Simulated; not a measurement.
# B: candidate structures, part 3 of 4

2 trial structures of B are relaxed, then compared.

DFT PBEsol, scalar-relativistic, plane waves, PAW.

### 7 Rough relaxation on the coarse mesh (candidate B)

input.yaml

```yaml
crystal:
  lattice:
    - [1.1451651497, 0.6611614075, 1.4787851279]
    - [-1.1451651497, 0.6611614075, 1.4787851279]
    - [0.0, -1.3223228149, 1.4787851279]
  atoms:
    - { symbol: B, position: [0.0, 0.0, 0.0] }
basis:
  ecutwfc: 420
kpoints:
  mp_grid: { grid: [9, 9, 9] }
hamiltonian:
  xc: pbesol
scf:
  occupations: { method: gaussian, width: 0.1 }
  lower_state_search: "off"
output:
  forces: true
  stress: true
  eigenvalues: true
relax:
  adjacent_minimum: "off"
  f_tol: 0.04
  max_steps: 70
  cell: { stress_tol: 0.4 }
```

Log:

```text
Warning: RAYON_NUM_THREADS=1 ignored (pool sized by the plan → 1); use --threads N
Engine: dft, x86_64-unknown-linux-gnu
Pseudopotentials: kind: paw
Pseudopotential: B, paw, valence charge 3, recommended cutoff 420 eV (normal), B.paw
Functional definition: PBEsol
  exchange = pbesol_x
  correlation = pbesol_c
Crystal: 1 atoms, lattice volume = 6.718 Å³
Basis set: ecut = 420 eV, 143 PW (Γ), exchange–correlation on 30×30×30 points (8 copies of the dense FFT grid, shifted against one another)
Bands: 6, of which v1, the nominal top of the filled ones, is band 2 counted from 1 (1 counted from 0)
Symmetry: 12 space group operations
Space group: R-3m (ITA 166), of the structure as read, at distance tolerance 1.9e-5 Å
k-points: 85 of 729
Non-local potential: B, projectors of the file, l = 0: 2, l = 1: 2, l = 2: 1
PAW form: soft (Blöchl's): semilocal exchange-correlation on the pseudo side does not see the compensation charge
PAW frozen core: B, regenerated for the run's functional, and the local potential with it (the file was generated under x = pbe(κ = 0.804, μ = 0.2195149727645171), c = pbe(β = 0.06672455060314922))
PAW one-centre angular grid: B, 110 points (default); XC on 64 Gauss nodes
Initial density: superposition of atomic densities (neutral atoms: chi_scale 0, normalization atom), corrected by the library's trained network
Initial wavefunctions: pseudopotential atomic-orbital guess
Functional: x = pbesol(κ = 0.804, μ = 0.12345679012345678), c = pbesol(β = 0.046)
SCF iter   1: F=—  HF=-151.478624 eV  |F-HF|=—  |Δ(HF+E_count)|=         —  Δρ=2.40e-3  dr2=1.36e-4  ethr=1.77e-3  ⟨swp⟩=4.5  Hψ=3810  notcnv=0
preconditioner: auto → none  [metal: Δε(μ)=0.067 eV  Ē_g=22.518 eV  σ=0.100 eV  W_gap=0.36  n_scr=0 (ndim 8)  ℏωp=24.8 eV  f_vac=0.000  D(μ)=0.48/eV (n_scr^D=6)]
SCF iter   2: F=—  HF=-151.478592 eV  |F-HF|=—  |Δ(HF+E_count)|=   3.19e-5  Δρ=1.17e-3  dr2=3.24e-5  ethr=4.54e-6  ⟨swp⟩=1.0  Hψ=1193  notcnv=0
SCF iter   3: F=—  HF=-151.478598 eV  |F-HF|=—  |Δ(HF+E_count)|=   6.63e-6  Δρ=8.58e-5  dr2=3.56e-7  ethr=1.08e-6  ⟨swp⟩=1.0  Hψ=469  notcnv=0
iter 4 did not close the SCF: its close was put off for the readings that it lacked (scf_convergence_deferred on its scf_iter line)
SCF iter   4: F=-151.478598 eV  HF=-151.478598 eV  |F-HF|=1.98e-8  |Δ(HF+E_count)|=   1.18e-7  Δρ=3.99e-5  dr2=6.69e-8  ethr=1.19e-8  ⟨swp⟩=1.3  Hψ=504  notcnv=0
iter 5 did not close the SCF: its close was put off for the readings that it lacked (scf_convergence_deferred on its scf_iter line)
SCF iter   5: F=-151.478598 eV  HF=-151.478598 eV  |F-HF|=2.91e-10  |Δ(HF+E_count)|=   1.62e-8  Δρ=4.22e-6  dr2=7.98e-10  ethr=2.23e-9  ⟨swp⟩=1.6  Hψ=530  notcnv=0
SCF iter   6: F=-151.478598 eV  HF=-151.478598 eV  |F-HF|=2.53e-11  |Δ(HF+E_count)|=  2.40e-10  Δρ=1.17e-6  dr2=6.61e-11  ethr=2.66e-11  ⟨swp⟩=2.0  Hψ=1686  notcnv=0
SCF 1 converged in 6 iterations: F = -151.478598 eV  dr2 = 6.61e-11
relax step   1: F+E_penalty+E_count = -151.47859812 eV  Δ(F+E_penalty+E_count) = +0.000e0 eV  max|allowed force component| = 0.000e0 eV/Å  Δτ_max = 0.0000 Å  P = -24.515 GPa  Ω = 6.718 Å³  (6 SCF iters, dr2 threshold 1.00e-7 eV, accepted)
Crystal: 1 atoms, lattice volume = 6.468 Å³
Basis set: ecut = 420 eV, 137 PW (Γ), exchange–correlation on 30×30×30 points (8 copies of the dense FFT grid, shifted against one another)
Initial density: handed on by an earlier stage of this run
Initial wavefunctions: those handed on with the density
iter 1 solved again at ethr=3.99e-5 eV; its pass at ethr=3.10e-3 eV (dr2=1.20e-3 eV) is discarded
SCF iter   1: F=—  HF=-151.604867 eV  |F-HF|=—  |Δ(HF+E_count)|=         —  Δρ=5.46e-3  dr2=1.24e-3  ethr=3.99e-5  ⟨swp⟩=1.0  Hψ=4978  notcnv=0
preconditioner: auto → none  [insulator: Δε(μ)=0.103 eV  Ē_g=23.270 eV  σ=0.100 eV  W_gap=0.51  n_scr=0 (ndim 8)  ℏωp=25.3 eV  f_vac=0.000  D(μ)=0.42/eV (n_scr^D=0)  ε∞_Penn≈2.2]
SCF iter   2: F=—  HF=-151.604556 eV  |F-HF|=—  |Δ(HF+E_count)|=   3.12e-4  Δρ=2.47e-3  dr2=2.43e-4  ethr=3.99e-5  ⟨swp⟩=1.0  Hψ=510  notcnv=0
SCF iter   3: F=—  HF=-151.604490 eV  |F-HF|=—  |Δ(HF+E_count)|=   6.54e-5  Δρ=1.19e-4  dr2=3.20e-7  ethr=8.10e-6  ⟨swp⟩=1.0  Hψ=511  notcnv=0
SCF iter   4: F=—  HF=-151.604492 eV  |F-HF|=—  |Δ(HF+E_count)|=   1.84e-6  Δρ=4.23e-6  dr2=4.58e-10  ethr=3.33e-9  ⟨swp⟩=5.0  Hψ=2606  notcnv=0
SCF iter   5: F=-151.604492 eV  HF=-151.604492 eV  |F-HF|=9.95e-13  |Δ(HF+E_count)|=  8.13e-12  Δρ=3.95e-7  dr2=2.72e-12  ethr=1.53e-11  ⟨swp⟩=1.0  Hψ=1281  notcnv=0
SCF 2 converged in 5 iterations: F = -151.604492 eV  dr2 = 2.72e-12
relax step   2: F+E_penalty+E_count = -151.60449218 eV  Δ(F+E_penalty+E_count) = -1.259e-1 eV  max|allowed force component| = 0.000e0 eV/Å  Δτ_max = 0.0000 Å  P = -14.068 GPa  Ω = 6.468 Å³  energy of the carried Pulay correction = +3.642e-4 eV  (5 SCF iters, dr2 threshold 1.00e-7 eV, accepted)
Crystal: 1 atoms, lattice volume = 6.277 Å³
Basis set: ecut = 420 eV, 125 PW (Γ), exchange–correlation on 30×30×30 points (8 copies of the dense FFT grid, shifted against one another)
iter 1 solved again at ethr=2.38e-5 eV; its pass at ethr=3.10e-3 eV (dr2=7.15e-4 eV) is discarded
SCF iter   1: F=—  HF=-151.678452 eV  |F-HF|=—  |Δ(HF+E_count)|=         —  Δρ=4.50e-3  dr2=7.65e-4  ethr=2.38e-5  ⟨swp⟩=1.0  Hψ=5079  notcnv=0
preconditioner: auto → none  [metal: Δε(μ)=0.044 eV  Ē_g=23.887 eV  σ=0.100 eV  W_gap=0.25  n_scr=0 (ndim 8)  ℏωp=25.7 eV  f_vac=0.000  D(μ)=0.55/eV (n_scr^D=6)]
SCF iter   2: F=—  HF=-151.678257 eV  |F-HF|=—  |Δ(HF+E_count)|=   1.94e-4  Δρ=2.01e-3  dr2=1.46e-4  ethr=2.38e-5  ⟨swp⟩=1.0  Hψ=510  notcnv=0
SCF iter   3: F=—  HF=-151.678216 eV  |F-HF|=—  |Δ(HF+E_count)|=   4.07e-5  Δρ=8.00e-5  dr2=1.14e-7  ethr=4.87e-6  ⟨swp⟩=1.0  Hψ=512  notcnv=0
SCF iter   4: F=—  HF=-151.678218 eV  |F-HF|=—  |Δ(HF+E_count)|=   1.31e-6  Δρ=4.83e-6  dr2=6.51e-10  ethr=3.33e-9  ⟨swp⟩=5.0  Hψ=2593  notcnv=0
SCF iter   5: F=-151.678218 eV  HF=-151.678218 eV  |F-HF|=9.09e-13  |Δ(HF+E_count)|=  9.70e-11  Δρ=4.62e-7  dr2=3.75e-12  ethr=2.17e-11  ⟨swp⟩=1.2  Hψ=1300  notcnv=0
SCF 3 converged in 5 iterations: F = -151.678218 eV  dr2 = 3.75e-12
relax step   3: F+E_penalty+E_count = -151.67821779 eV  Δ(F+E_penalty+E_count) = -7.373e-2 eV  max|allowed force component| = 0.000e0 eV/Å  Δτ_max = 0.0000 Å  P = -2.707 GPa  Ω = 6.277 Å³  energy of the carried Pulay correction = +6.145e-4 eV  (5 SCF iters, dr2 threshold 1.00e-7 eV, accepted)
Crystal: 1 atoms, lattice volume = 6.231 Å³
iter 1 solved again at ethr=2.47e-6 eV; its pass at ethr=3.10e-3 eV (dr2=7.41e-5 eV) is discarded
SCF iter   1: F=—  HF=-151.681480 eV  |F-HF|=—  |Δ(HF+E_count)|=         —  Δρ=1.49e-3  dr2=8.03e-5  ethr=2.47e-6  ⟨swp⟩=2.1  Hψ=4886  notcnv=0
preconditioner: auto → none  [metal: Δε(μ)=0.054 eV  Ē_g=24.055 eV  σ=0.100 eV  W_gap=0.29  n_scr=0 (ndim 8)  ℏωp=25.8 eV  f_vac=0.000  D(μ)=0.45/eV (n_scr^D=6)]
SCF iter   2: F=—  HF=-151.681461 eV  |F-HF|=—  |Δ(HF+E_count)|=   1.88e-5  Δρ=6.65e-4  dr2=1.52e-5  ethr=2.47e-6  ⟨swp⟩=1.0  Hψ=510  notcnv=0
SCF iter   3: F=-151.681457 eV  HF=-151.681456 eV  |F-HF|=4.89e-9  |Δ(HF+E_count)|=   4.26e-6  Δρ=2.66e-5  dr2=1.20e-8  ethr=3.33e-9  ⟨swp⟩=4.3  Hψ=2647  notcnv=0
SCF 4 converged in 3 iterations: F = -151.681457 eV  dr2 = 1.20e-8
relax step   4: F+E_penalty+E_count = -151.68145650 eV  Δ(F+E_penalty+E_count) = -3.239e-3 eV  max|allowed force component| = 0.000e0 eV/Å  Δτ_max = 0.0000 Å  P = +0.737 GPa  Ω = 6.231 Å³  energy of the carried Pulay correction = +6.612e-4 eV  (3 SCF iters, dr2 threshold 1.00e-7 eV, accepted)
Crystal: 1 atoms, lattice volume = 6.240 Å³
iter 1 solved again at ethr=7.69e-8 eV; its pass at ethr=3.10e-3 eV (dr2=2.31e-6 eV) is discarded
SCF iter   1: F=—  HF=-151.681640 eV  |F-HF|=—  |Δ(HF+E_count)|=         —  Δρ=2.54e-4  dr2=2.44e-6  ethr=7.69e-8  ⟨swp⟩=2.1  Hψ=4634  notcnv=0
preconditioner: auto → none  [metal: Δε(μ)=0.031 eV  Ē_g=24.027 eV  σ=0.100 eV  W_gap=0.17  n_scr=0 (ndim 8)  ℏωp=25.7 eV  f_vac=0.000  D(μ)=0.49/eV (n_scr^D=6)]
SCF iter   2: F=—  HF=-151.681641 eV  |F-HF|=—  |Δ(HF+E_count)|=   7.88e-7  Δρ=1.12e-4  dr2=4.56e-7  ethr=7.69e-8  ⟨swp⟩=1.0  Hψ=510  notcnv=0
SCF iter   3: F=-151.681640 eV  HF=-151.681640 eV  |F-HF|=9.74e-11  |Δ(HF+E_count)|=   1.44e-7  Δρ=4.42e-6  dr2=3.75e-10  ethr=3.33e-9  ⟨swp⟩=5.0  Hψ=2566  notcnv=0
SCF 5 converged in 3 iterations: F = -151.681640 eV  dr2 = 3.75e-10
relax step   5: F+E_penalty+E_count = -151.68164043 eV  Δ(F+E_penalty+E_count) = -1.839e-4 eV  max|allowed force component| = 0.000e0 eV/Å  Δτ_max = 0.0000 Å  P = +0.089 GPa  Ω = 6.240 Å³  energy of the carried Pulay correction = +6.523e-4 eV  (3 SCF iters, dr2 threshold 1.00e-7 eV, accepted)
Initial wavefunctions: pseudopotential atomic-orbital guess (no wavefunctions were taken with the density)
iter 1 solved again at ethr=2.87e-8 eV; its pass at ethr=3.10e-3 eV (dr2=8.61e-7 eV) is discarded
SCF iter   1: F=—  HF=-151.681607 eV  |F-HF|=—  |Δ(HF+E_count)|=         —  Δρ=2.25e-4  dr2=2.97e-7  ethr=2.87e-8  ⟨swp⟩=2.1  Hψ=5153  notcnv=0
preconditioner: auto → none  [metal: Δε(μ)=0.032 eV  Ē_g=24.027 eV  σ=0.100 eV  W_gap=0.18  n_scr=0 (ndim 8)  ℏωp=25.7 eV  f_vac=0.000  D(μ)=0.49/eV (n_scr^D=6)]
SCF iter   2: F=—  HF=-151.681609 eV  |F-HF|=—  |Δ(HF+E_count)|=   1.99e-6  Δρ=1.14e-4  dr2=7.60e-8  ethr=9.91e-9  ⟨swp⟩=1.0  Hψ=510  notcnv=0
SCF iter   3: F=-151.681609 eV  HF=-151.681609 eV  |F-HF|=2.05e-12  |Δ(HF+E_count)|=   1.86e-7  Δρ=4.06e-7  dr2=1.32e-12  ethr=2.13e-11  ⟨swp⟩=3.0  Hψ=1520  notcnv=0
SCF 6 converged in 3 iterations: F = -151.681609 eV  dr2 = 1.32e-12
relax step   6: F+E_penalty+E_count = -151.68160947 eV  Δ(F+E_penalty+E_count) = +3.096e-5 eV  max|allowed force component| = 0.000e0 eV/Å  Δτ_max = 0.0000 Å  P = +0.071 GPa  Ω = 6.240 Å³  stress off target by 1.14e-1 GPa  SCF on the basis re-selected at this cell (its energy is not comparable with the rows above)  (3 SCF iters)
basis re-selected at this cell: Δ(F+E_penalty+E_count) = +3.096e-5 eV, ΔP = -0.019 GPa vs the last step (what re-selecting the basis moved, of the pressure what is left beyond the Pulay correction that the steps carried, after the strain that the cell walked since its last selection, with what the two solves' SCF thresholds leave and, on support functions, any second-order correction that the steps lacked; it is no measure of the basis error at this ecutwfc). This SCF's stress stands 1.14e-1 GPa from its target on what of the cell is left free (relax.cell.stress_tol is 4.00e-1 GPa) and its largest allowed force component is 0.00e0 eV/Å (relax.f_tol is 4.00e-2 eV/Å): within both
SCF converged after 3 iterations
Free energy (F): -151.681609 eV
Harris-Foulkes:  -151.681609 eV  (|F-HF|=2.05e-12)
Internal energy: -151.679163 eV  (E = F + TS)
E sigma→0 (E₀):  -151.680386 eV
Entropy (-TS):   -0.002446 eV (-2.446 meV/atom)
Fermi energy:    12.417277 eV
--- Per-component energies (eV) ---
  E_band       = 16.177585
  E_kinetic    = 48.168063
  E_local      = -4.334990  (includes V_loc(G=0)·N_el)
  E_nonlocal   = 11.788266
  E_hartree    = 0.731383
  E_xc         = -32.158874
  E_vxc        = -38.344939  (∫ρ·V_xc dr)
  E_paw        = -75.333663  (= ΣΔE_a)
  E_vpaw       = -2.561579  (= ΣTr[D̂ρ^β])
  E_aug_tail   = -0.000003  (compensation charges beyond the density's cutoff)
  E_ewald      = -100.554058
  E_core_change = 0.014711  (= ΣΔE_core)
  E_smearing   = -0.002446  (= −TS)
  E_closure    = -0.000000  (closes the sum)
  Σ components = -151.681609   (vs F -151.681609, Δ=0.00e0)
--- Forces (eV/Å), atoms counted from 1 ---
  atom   1  B      0.00000000     0.00000000     0.00000000
  max |Σ_I F_I| component: 1.03e-33 eV/Å
--- Stress (GPa, compression-positive) ---
        0.113844      -0.000000       0.000000
       -0.000000       0.113844      -0.000000
        0.000000      -0.000000      -0.016069
  P = ⅓ Tr σ = 0.0705 GPa (0.705 kbar)
--- Band table (eV; the first three rows and the last of 85) ---
  k-point 0: bands = ["-5.0245", "25.8949", "25.8949", "28.9705", "38.3271", "38.3271"]
  k-point 1: bands = ["-4.5678", "23.0662", "26.0168", "28.2661", "39.0122", "42.1900"]
  k-point 2: bands = ["-3.2021", "17.3078", "26.4078", "28.5058", "40.6879", "45.4143"]
  k-point 84: bands = ["8.9414", "16.5637", "18.7975", "19.2553", "30.6484", "34.7624"]
--- Relaxed structure (5 steps of the walk, 5 accepted, 1 SCFs on fresh bases) ---
  F+E_penalty+E_count = -151.68160947 eV   max|allowed force component| = 0.000e0 eV/Å   (the final SCF, on the basis selected at the relaxed cell)
  cell:  # Å, volume = 6.2399 Å³
    - [1.171048788327762, 0.6761053331900224, 1.3135118337084455]
    - [-1.171048788327762, 0.6761053331900224, 1.3135118337084455]
    - [8.51882058764676e-34, -1.352210666335633, 1.3135118337313054]
  atoms:
    - { symbol: B, position: [0.0, 0.0, 0.0] }
```

Run time: 1.7 s. Hardware: 1 thread of an x86-64 CPU, shared host; peak memory 0.43 GiB.

The steps of the relaxation:

| step | E - E(step 1) (eV/cell) | largest force component (eV/Å) | pressure (GPa) | volume (Å³) |
| --- | --- | --- | --- | --- |
| 1 | 0.0000 | 0.0000 | -24.51 | 6.72 |
| 2 | -0.1259 | 0.0000 | -14.07 | 6.47 |
| 3 | -0.1996 | 0.0000 | -2.71 | 6.28 |
| 4 | -0.2029 | 0.0000 | 0.74 | 6.23 |
| 5 | -0.2030 | 0.0000 | 0.09 | 6.24 |
| 6 | -0.2030 | 0.0000 | 0.07 | 6.24 |

Step 1 is the start. Step 6 repeats the geometry before it on a plane-wave basis chosen anew for that cell, so its energy need not be comparable with the rows above.

Lengths and angles in the start's conventional setting:

|  | before | after | change |
| --- | --- | --- | --- |
| a (Å) | 2.290 | 2.342 | +2.3 % |
| b (Å) | 2.290 | 2.342 | +2.3 % |
| c (Å) | 4.436 | 3.941 | -11.2 % |
| volume (Å³/atom) | 6.72 | 6.24 | -7.1 % |
| shortest distance (Å) | 1.984 | 1.885 | -5.0 % |
| space group (0.01 Å) | R-3m | R-3m | same |

Forces and stress were held to the start's 12 operations: a distortion of lower symmetry was not tested.

[end of part 3 of 4]
